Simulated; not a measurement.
# C2H6O2 (ethylene glycol): wB97X/6-31G(d) (spherical functions)

What is the electronic atomisation energy of C2H6O2 (ethylene glycol) at wB97X/6-31G* (spherical functions)? 

The calculation is run with an electronic-structure code.

56 further runs of the same task are left out: 56 set aside as unsound or not needed.

### 1 Starting point

The species is C2H6O2 (10 atoms), meant as a singlet with charge 0. SMILES: `OCCO`. The coordinates come from a PBE0-D4/def2-TZVP relaxation. This is a higher conformer, about 11 kJ/mol above the lowest found by a separate search.

Bond lengths: O1–C2 1.411 Å, C2–C3 1.514 Å, C3–O4 1.410 Å, O1–H5 0.959 Å, C2–H6 1.098 Å, C2–H7 1.101 Å, C3–H8 1.098 Å, C3–H9 1.092 Å, O4–H10 0.960 Å. Some angles: O1–C2–C3 107.6°, C2–C3–O4 111.8°, O1–C2–H6 112.0°, O1–C2–H7 111.2°, C3–C2–H6 109.0°, C3–C2–H7 109.3°, C2–O1–H5 108.9°, C2–C3–H8 109.3°, C2–C3–H9 109.4°, O4–C3–H8 112.0°.

### 2 The energy at wB97X/6-31G(d) (spherical functions)

The input, molecule.yaml:

```yaml
basis:
  gaussian:
    orbitals: 6-31G_st_-spherical.json
crystal:
  periodic: [false, false, false]
  atoms:
    - {symbol: O, position_ang: [-1.732000, 0.054800, -0.233100]}
    - {symbol: C, position_ang: [-0.380800, 0.456800, -0.281400]}
    - {symbol: C, position_ang: [0.425300, -0.548600, 0.513500]}
    - {symbol: O, position_ang: [1.797400, -0.224600, 0.528400]}
    - {symbol: H, position_ang: [-2.268700, 0.718300, -0.670600]}
    - {symbol: H, position_ang: [-0.233000, 1.454800, 0.151200]}
    - {symbol: H, position_ang: [-0.009800, 0.482600, -1.318200]}
    - {symbol: H, position_ang: [0.244000, -1.555600, 0.116200]}
    - {symbol: H, position_ang: [0.091100, -0.540900, 1.552900]}
    - {symbol: H, position_ang: [2.149700, -0.348800, -0.356200]}
hamiltonian:
  xc: {name: wB97X}
accuracy: high
output:
  orbitals: {seedname: orbitals}
```

The basis set 6-31G* is read from a file made from the Basis Set Exchange's data (not shown).

On the command line:

```bash
$ dft run molecule.yaml --threads 1 --pin off --max-ram 3480MiB --events-out events.jsonl --progress --plain --runs-dir runs
```

The program printed:

```text
Warning: RAYON_NUM_THREADS=1 ignored (pool sized by the plan → 1); use --threads N
Functional definition: wB97X
  name "wB97X"
  parameter omega = 0.3/bohr
  parameter cx = 0.157706
  parameter cx1 = 0.726479
  parameter cx2 = 1.04760
  parameter cx3 = -5.70635
  parameter cx4 = 13.2794
  parameter css1 = -4.33879
  parameter css2 = 18.2308
  parameter css3 = -31.7430
  parameter css4 = 17.2901
  parameter cos1 = 2.37031
  parameter cos2 = -11.3995
  parameter cos3 = 6.58405
  parameter cos4 = -3.78132
  exchange = spin_sum(e_x_unif_sr(omega)*poly(b97_u_x, 1 - cx, cx1, cx2, cx3, cx4)) + cx*exact_x_sr(omega)
      + exact_x_lr(omega)
  correlation = spin_sum(e_c_pw_same_spin*poly(b97_u_same, 1, css1, css2, css3, css4))
      + integral(e_c_pw_opposite_spin*poly(b97_u_opposite, 1, cos1, cos2, cos3, cos4))
1646 factors; integrals over basis functions are off by at most 3.9e-9 eV
302 factors; integrals over basis functions are off by at most 2.1e-9 eV
mean field evaluation 1: about -6259.3705 eV, gradient 4.6e1 eV
mean field evaluation 2: about -6260.2389 eV, gradient 4.3e1 eV
mean field evaluation 4: about -6263.1693 eV, gradient 1.1e0 eV
mean field evaluation 8: about -6263.3566 eV, gradient 3.0e-2 eV
mean field evaluation 16: about -6263.3566 eV, gradient 7.2e-6 eV
mean field -6263.35664488 eV, -230.1741112436 hartree, gradient 6.8e-8 eV, S^2 0.000000; 0 other end points of the search recorded, 0 dependent functions left out
reference -6263.35664293 eV, -230.1741111721 hartree; 17, 17 occupied and 51, 51 virtual orbitals, 1646 factors
Total energy: -6263.35664293 eV, -230.1741111721 hartree
```

Wall time 21 s (1 thread of Arm Neoverse V1, shared host); peak memory 0.38 GiB.

### 3 The C atom at the same level

The input, molecule.yaml:

```yaml
crystal:
  periodic: [false, false, false]
  atoms:
    - {symbol: C, position_ang: [0.000000, 0.000000, 0.000000]}
basis:
  gaussian: {orbitals: 6-31G_st_-spherical.json}
magnetization: {spin_polarized: true, initial_magnetization: 2}
hamiltonian: {xc: {name: wB97X}}
accuracy: high
```

The basis set 6-31G* is read from a file made from the Basis Set Exchange's data (not shown).

Run the same way, it converges to -37.83308 Eh (log not shown).

### 4 The H atom, same level

The input, job.yaml:

```yaml
crystal:
  periodic: [false, false, false]
  atoms:
    - {symbol: H, position_ang: [0.000000, 0.000000, 0.000000]}
basis:
  gaussian:
    orbitals: "6-31G*"
magnetization:
  spin_polarized: true
  initial_magnetization: 1
hamiltonian:
  xc: {name: wB97X}
accuracy: high
```

Run the same way, it converges to -0.49932 Eh (log not shown).

### 5 The O atom, same level

The input, in.yaml:

```yaml
crystal:
  periodic: [false, false, false]
  atoms:
    - {symbol: O, position_ang: [0.000000, 0.000000, 0.000000]}
basis:
  gaussian:
    orbitals: 6-31G_st_-spherical.json
magnetization:
  spin_polarized: true
  initial_magnetization: 2
hamiltonian:
  xc: {name: wB97X}
accuracy: high
```

The basis set 6-31G* is read from a file made from the Basis Set Exchange's data (not shown).

Run the same way, it converges to -75.04146 Eh (log not shown).

### 6 Summary of results

Level: wB97X/6-31G* (spherical functions).

```
                     quantity          value
       molecule: total energy  -230.17411 Eh
        molecule: HOMO energy      -10.11 eV
        molecule: LUMO energy        4.54 eV
      molecule: HOMO–LUMO gap       14.65 eV
         C atom: total energy   -37.83308 Eh
                 C atom: ⟨S²⟩          2.004
         H atom: total energy    -0.49932 Eh
                 H atom: ⟨S²⟩          0.750
         O atom: total energy   -75.04146 Eh
                 O atom: ⟨S²⟩          2.003
electronic atomisation energy      38.888 eV
```

What this shows: Taking the molecule apart into free atoms costs 38.89 eV (3752 kJ/mol), before zero-point energy and without spin-orbit coupling.
